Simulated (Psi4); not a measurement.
# SnO (tin(ii) oxide) at wB97X-D/def2-TZVP (core potential, sweep point 3), part 2 of 2

Psi4 1.11. Earlier steps stand in the parts before.

## 3. The distorted shape, same level

Contents of calc.py:

```python
import psi4

psi4.set_memory(1600000000)
psi4.set_num_threads(1)
psi4.core.set_output_file('osn.out', False)

m = psi4.geometry("""
0 1
O      0.000000     0.000000    -1.461240
Sn     0.000000     0.000000     1.810660
symmetry c1
""")

psi4.set_options({
    'basis': 'def2-TZVP',
    'puream': True,
    'scf_type': 'pk',
    'dft_radial_points': 99,
    'dft_spherical_points': 590,
})

e_tot = psi4.energy("wb97x-d")
print(f'total energy {e_tot:.8f} hartree = {e_tot * 27.211386:.5f} eV')
for k, v in sorted(psi4.core.scalar_variables().items()):
    print(f'{k:45s} {v:18.10f}')
```

On the command line:

```console
$ python calc.py
```

osn.out:

```text
=> Loading Basis Set <=

    Name: DEF2-TZVP
    Role: ORBITAL
    Keyword: BASIS

    !!!  WARNING: ECP capability is in beta. Please check occupations closely.  !!!

   => WB97X-D: Empirical Dispersion <=

    Chai and Head-Gordon Dispersion Correction

        s6 =       1.000000

         ---------------------------------------------------------
                                   SCF
                              RKS Reference
                        1 Threads,   1525 MiB Core
         ---------------------------------------------------------

  ==> Geometry <==

    Molecular point group: c1
    Full point group: C_inf_v

    Geometry (in Angstrom), charge = 0, multiplicity = 1:

       Center              X                  Y                   Z               Mass
    ------------   -----------------  -----------------  -----------------  -----------------
         O            0.000000000000     0.000000000000    -2.886801606538    15.994914619570
         SN           0.000000000000     0.000000000000     0.385098393462   119.902201630000

  Running in c1 symmetry.

  Rotational constants: A = ************  B =      0.11158  C =      0.11158 [cm^-1]
  Rotational constants: A = ************  B =   3345.17092  C =   3345.17092 [MHz]
  Nuclear repulsion =   28.465169802842382

  Charge       = 0
  Multiplicity = 1
  Electrons    = 30
  Nalpha       = 15
  Nbeta        = 15

  ==> Algorithm <==

  SCF Algorithm Type is PK.
  DIIS enabled.
  MOM disabled.
  Fractional occupation disabled.
  Guess Type is SAD.
  Energy threshold   = 1.00e-06
  Density threshold  = 1.00e-06
  Integral threshold = 1.00e-12

  ==> Primary Basis <==

  Basis Set: DEF2-TZVP
    Blend: DEF2-TZVP
    Number of shells: 27
    Number of basis functions: 81
    Number of Cartesian functions: 95
    Spherical Harmonics?: true
    Max angular momentum: 3

  Core potential: DEF2-TZVP
    Number of shells: 4
    Number of ECP primitives: 18
    Number of ECP core electrons: 28
    Max angular momentum: 3

  ==> DFT Potential <==

   => LibXC <=

    Version 7.1.2

   => Composite Functional: WB97X-D <=

    wB97X-D Hyb-GGA Exchange-Correlation Functional

    Deriv               =              1
    GGA                 =           TRUE
    Meta                =          FALSE

    Exchange Hybrid     =           TRUE
    MP2 Hybrid          =          FALSE

   => Exchange-Correlation Functionals <=

    1.0000   wB97X-D range-separated functional

   => Exact (HF) Exchange <=

    0.7780            HF,LR [omega = 0.2000]
    0.2220               HF

   => LibXC Density Thresholds  <==

    XC_HYB_GGA_XC_WB97X_D:  1.00E-14

   => Molecular Quadrature <=

    Radial Scheme          =       TREUTLER
    Pruning Scheme         =           NONE
    Nuclear Scheme         =       TREUTLER

    Blocking Scheme        =         OCTREE
    BS radius alpha        =              1
    Pruning alpha          =              1
    Radial Points          =             99
    Spherical Points       =            590
    Total Points           =         111262
    Total Blocks           =            927
    Max Points             =            256
    Max Functions          =             79
    Weights Tolerance      =       1.00E-15

  ==> Integral Setup <==

  Using in-core PK algorithm.
   Calculation information:
      Number of atoms:                   2
      Number of AO shells:              27
      Number of primitives:             49
      Number of atomic orbitals:        95
      Number of basis functions:        81

      Integral cutoff                 1.00e-12
      Number of threads:                 1

  Performing in-core PK
  Using 16548543 doubles for integral storage.
  We computed 59529 shell quartets total.
  Whereas there are 71631 unique shell quartets.

  Computing range-separated integrals for PK
  We computed 59529 wK shell quartets total.
  Whereas there are 71631 wK unique shell quartets.

  ==> DiskJK: Disk-Based J/K Matrices <==

    J tasked:                  Yes
    K tasked:                  Yes
    wK tasked:                 Yes
    Omega:               2.000E-01
    Memory [MiB]:              950
    Schwarz Cutoff:          1E-12

  Cached 100.0% of DFT collocation blocks in 0.189 [GiB].

  Minimum eigenvalue in the overlap matrix is 4.3684544429E-03.
  Reciprocal condition number of the overlap matrix is 1.2923046598E-03.
    Using symmetric orthogonalization.

  ==> Pre-Iterations <==

  SCF Guess: Superposition of Atomic Densities via on-the-fly atomic UHF (no occupation information).

 WARNING: Atomic UHF is not converging! Try casting from a smaller basis or call Rob at CCMST.
   -------------------------
    Irrep   Nso     Nmo
   -------------------------
     A         81      81
   -------------------------
    Total      81      81
   -------------------------

  ==> Iterations <==

                        Total Energy        Delta E     RMS |[F,P]|

   @RKS iter SAD:  -287.44131857558841   -2.87441e+02   0.00000e+00
   @RKS iter   1:  -288.44717997045507   -1.00586e+00   1.44653e-02 DIIS/ADIIS
   @RKS iter   2:  -281.22863468236130    7.21855e+00   2.67237e-02 DIIS/ADIIS
   @RKS iter   3:  -288.83075627498965   -7.60212e+00   8.76426e-03 DIIS/ADIIS
   @RKS iter   4:  -289.18533704321510   -3.54581e-01   7.26405e-03 DIIS/ADIIS
   @RKS iter   5:  -288.81128354286329    3.74054e-01   1.35403e-02 DIIS/ADIIS
   @RKS iter   6:  -288.55560755167295    2.55676e-01   1.64542e-02 DIIS/ADIIS
   @RKS iter   7:  -289.19372928913646   -6.38122e-01   6.65540e-03 DIIS/ADIIS
   @RKS iter   8:  -289.30677998115806   -1.13051e-01   1.94934e-03 DIIS/ADIIS
   @RKS iter   9:  -289.31826253683380   -1.14826e-02   1.36821e-04 DIIS/ADIIS
   @RKS iter  10:  -289.31801349439883    2.49042e-04   5.23195e-04 DIIS/ADIIS
   @RKS iter  11:  -289.31800081575500    1.26786e-05   5.20358e-04 DIIS/ADIIS
   @RKS iter  12:  -289.31701139615933    9.89420e-04   3.02038e-04 DIIS/ADIIS
   @RKS iter  13:  -289.31805432239003   -1.04293e-03   1.85390e-04 DIIS/ADIIS
   @RKS iter  14:  -289.32135921863551   -3.30490e-03   6.16030e-04 DIIS/ADIIS
   @RKS iter  15:  -289.32053656378525    8.22655e-04   1.11497e-03 DIIS/ADIIS
   @RKS iter  16:  -289.32274725434473   -2.21069e-03   2.25855e-04 DIIS/ADIIS
   @RKS iter  17:  -289.32506522612402   -2.31797e-03   2.02185e-04 DIIS/ADIIS
   @RKS iter  18:  -289.32616993672900   -1.10471e-03   2.55382e-04 DIIS/ADIIS
   @RKS iter  19:  -289.31488141968714    1.12885e-02   1.14890e-03 DIIS/ADIIS
   @RKS iter  20:  -289.32339953116059   -8.51811e-03   6.23664e-04 DIIS/ADIIS
   @RKS iter  21:  -289.32646156283170   -3.06203e-03   3.16276e-05 DIIS
   @RKS iter  22:  -289.32638331352655    7.82493e-05   1.32457e-04 DIIS/ADIIS
   @RKS iter  23:  -289.32637181363657    1.14999e-05   1.49361e-04 DIIS/ADIIS
   @RKS iter  24:  -289.32631920467014    5.26090e-05   1.74094e-04 DIIS/ADIIS
   @RKS iter  25:  -289.32651981677810   -2.00612e-04   3.67309e-05 DIIS
   @RKS iter  26:  -289.32652553542954   -5.71865e-06   2.01989e-05 DIIS
   @RKS iter  27:  -289.32652832981864   -2.79439e-06   4.95163e-07 DIIS
   @RKS iter  28:  -289.32652833111950   -1.30086e-09   2.14340e-07 DIIS
  Energy and wave function converged.

  ==> Post-Iterations <==

   Electrons on quadrature grid:
      Ntotal   =   29.9999995600 ; deviation = -4.400e-07

    Orbital Energies [Eh]
    ---------------------

    Doubly Occupied:

       1A    -19.197572     2A     -5.293648     3A     -3.634440
       4A     -3.634440     5A     -3.616742     6A     -1.204935
       7A     -1.204935     8A     -1.189140     9A     -1.189140
      10A     -1.183919    11A     -0.874859    12A     -0.561437
      13A     -0.285636    14A     -0.285636    15A     -0.265732

    Virtual:

      16A     -0.096340    17A     -0.096340    18A     -0.053878
      19A      0.136761    20A      0.136761    21A      0.146711
      22A      0.206448    23A      0.206448    24A      0.208258
      25A      0.217918    26A      0.217918    27A      0.269472
      28A      0.578450    29A      0.614285    30A      0.614285
      31A      0.657544    32A      0.719214    33A      0.719214
      34A      0.736959    35A      0.736959    36A      0.756711
      37A      0.756711    38A      0.761031    39A      0.787175
      40A      0.787175    41A      0.928624    42A      1.110670
      43A      1.110670    44A      1.139657    45A      1.139657
      46A      1.200406    47A      1.674156    48A      1.674156
      49A      1.687475    50A      1.687479    51A      1.729847
      52A      2.253336    53A      2.253336    54A      2.270450
      55A      2.270450    56A      2.285081    57A      2.285082
      58A      2.331085    59A      2.748216    60A      2.751316
      61A      2.751316    62A      2.870516    63A      3.011940
      64A      5.306669    65A      5.308642    66A      5.308642
      67A      5.323189    68A      5.323192    69A      5.353263
      70A      5.353263    71A      6.365769    72A      6.365769
      73A      6.396474    74A      6.396502    75A      6.402161
      76A     35.997614    77A     37.101908    78A     37.101908
      79A     37.133001    80A     43.039553    81A    114.262314

    Final Occupation by Irrep:
              A
    DOCC [    15 ]
    NA   [    15 ]
    NB   [    15 ]

  @RKS Final Energy:  -289.32652833111950

   => Energetics <=

    Nuclear Repulsion Energy =             28.4651698028423823
    One-Electron Energy =                -536.0905660717843375
    Two-Electron Energy =                 236.6468353233059077
    DFT Exchange-Correlation Energy =     -18.3476166734138886
    Empirical Dispersion Energy =          -0.0003507120695590
    VV10 Nonlocal Energy =                  0.0000000000000000
    Total Energy =                       -289.3265283311194480

Computation Completed

Properties will be evaluated at   0.000000,   0.000000,   0.000000 [a0]

Properties computed using the SCF density matrix

 Multipole Moments:

 ------------------------------------------------------------------------------------
     Multipole            Electronic (a.u.)      Nuclear  (a.u.)        Total (a.u.)
 ------------------------------------------------------------------------------------

 L = 1.  Multiply by 2.5417464519 to convert [e a0] to [Debye]
 Dipole X            :         -0.0000061            0.0000000           -0.0000061
 Dipole Y            :          0.0000009            0.0000000            0.0000009
 Dipole Z            :         30.7674051          -27.6320444            3.1353607
 Magnitude           :                                                    3.1353607

 ------------------------------------------------------------------------------------

	total time  =         10 seconds =       0.17 minutes
```

The script printed:

```text
total energy -289.32652833 hartree = -7872.97584 eV
CURRENT ENERGY                                   -289.3265283311
CURRENT REFERENCE ENERGY                         -289.3265283311
DD SOLVATION ENERGY                                 0.0000000000
DFT FUNCTIONAL TOTAL ENERGY                      -289.3261776190
DFT TOTAL ENERGY                                 -289.3265283311
DFT VV10 ENERGY                                     0.0000000000
DFT XC ENERGY                                     -18.3476166734
DISPERSION CORRECTION ENERGY                       -0.0003507121
GRID ELECTRONS ALPHA                               14.9999997800
GRID ELECTRONS BETA                                14.9999997800
GRID ELECTRONS TOTAL                               29.9999995600
NUCLEAR REPULSION ENERGY                           28.4651698028
ONE-ELECTRON ENERGY                              -536.0905660718
PCM POLARIZATION ENERGY                             0.0000000000
PE ENERGY                                           0.0000000000
SCF ITERATION ENERGY                             -289.3265283311
SCF ITERATIONS                                     28.0000000000
SCF TOTAL ENERGY                                 -289.3265283311
TWO-ELECTRON ENERGY                               236.6468353233
WB97X-D DISPERSION CORRECTION ENERGY               -0.0003507121
XC GRID RADIAL POINTS                              99.0000000000
XC GRID SPHERICAL POINTS                          590.0000000000
XC GRID TOTAL POINTS                           111262.0000000000
```

Run time: 12 s. Hardware: 1 thread of Intel Xeon at 2.70GHz, shared host; peak memory 0.54 GiB.

## 4. Outcome

What follows sums up all 2 parts.

At wB97X-D/def2-TZVP (core potential, sweep point 3):

```
                                                          quantity          value
                                         first shape: total energy  -289.58746 Eh
                                        first shape: dipole moment         4.38 D
                                          first shape: HOMO energy       -9.47 eV
                                          first shape: LUMO energy       -0.66 eV
                                        first shape: HOMO–LUMO gap        8.81 eV
                                    first shape: dispersion energy   -0.05 kJ/mol
                                     distorted shape: total energy  -289.32653 Eh
                                    distorted shape: dipole moment         7.97 D
                                      distorted shape: HOMO energy       -7.23 eV
                                      distorted shape: LUMO energy       -2.62 eV
                                    distorted shape: HOMO–LUMO gap        4.61 eV
                                distorted shape: dispersion energy   -0.92 kJ/mol
energy change with the O1–Sn2 bond stretched from 1.818 to 3.272 Å       7.100 eV
```

With the O1–Sn2 bond stretched from 1.818 to 3.272 Å the energy rises by 7.10 eV (164 kcal/mol). The first shape isn't relaxed at this level, so the change isn't measured from a minimum. A restricted reference can't describe the breaking bond well at this length.
